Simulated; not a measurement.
A first try at vertical energies of changing the electron count of AlBH2OS, SMILES S[B]1[O][AlH]1, using the program, Python API.

The script, `ip_albh2os.py`:
```python
import dft as az
from ase import Atoms


def energy(molecule, charge=0, unpaired=0):
    calc = (
        molecule.calculation()
        .basis(gaussian="def2-SVPD")
        .functional("PBE")
    )
    if charge:
        calc = calc.charge(charge)
    if unpaired:
        calc = calc.spin("collinear", total=unpaired)
    return calc.run(threads=1).report["energy"]

atoms = Atoms(["S", "B", "O", "Al", "H", "H"], positions=[
    (-0.5216, 0.8512, -1.8227),
    (-0.0625, -0.2971, -0.4713),
    (0.778, -1.3862, 0.0411),
    (0.747, -0.3433, 1.478),
    (-1.8743, 0.3668, -1.8857),
    (0.9755, 0.7447, 2.6144),
])
albh2os = az.Crystal.molecule_from_ase(atoms)

parent = energy(albh2os, 0, 0)
cation = energy(albh2os, 1, 1)
print(f"E(N)   = {parent:.5f} eV")
print(f"E(N-1) = {cation:.5f} eV  (1 unpaired)")
print(f"vertical ionisation energy {cation - parent:.3f} eV")
anion = energy(albh2os, -1, 1)
print(f"E(N+1) = {anion:.5f} eV  (1 unpaired)")
print(f"vertical electron affinity {parent - anion:.3f} eV" + ("" if anion < parent else " (unbound in this basis)"))
print(f"fundamental gap IP - EA = {cation + anion - 2 * parent:.3f} eV")
```

Running `python ip_albh2os.py` prints:
```text
Traceback (most recent call last):
  File "ip_albh2os.py", line 27, in <module>
    parent = energy(albh2os, 0, 0)
  File "ip_albh2os.py", line 15, in energy
    return calc.run(threads=1).report["energy"]
           ~~~~~~~~~~~~~~~~~~~~~~~~~~^^^^^^^^^^
KeyError: 'energy'
```

Find the fault and give the corrected script.

The fault: the report has no such key (the free energy stands under free_energy_ev). Mended:

```diff
--- before
+++ after
@@ -14,3 +14,3 @@
         calc = calc.spin("collinear", total=unpaired)
-    return calc.run(threads=1).report["energy"]
+    return calc.run(threads=1).report["free_energy_ev"]
```

With that change:

```console
$ python ip_albh2os.py
E(N)   = -20168.33300 eV
E(N-1) = -20161.80307 eV  (1 unpaired)
vertical ionisation energy 6.530 eV
E(N+1) = -20169.29460 eV  (1 unpaired)
vertical electron affinity 0.962 eV
fundamental gap IP - EA = 5.568 eV
```

Notes:
- Total energies depend on the basis set; only differences at equal settings carry meaning.
- The geometry is a force-field or estimated start, not a minimum of this method, and the basis set is short of its limit. All parts are taken at fixed geometry, without zero-point energy. At an unrelaxed start these energies can be a whole eV from those at the minimum, and a small affinity can change sign.
- Finished in 26 s on 1 thread of Arm Neoverse V1, with other jobs on the host, peak memory 0.27 GiB.
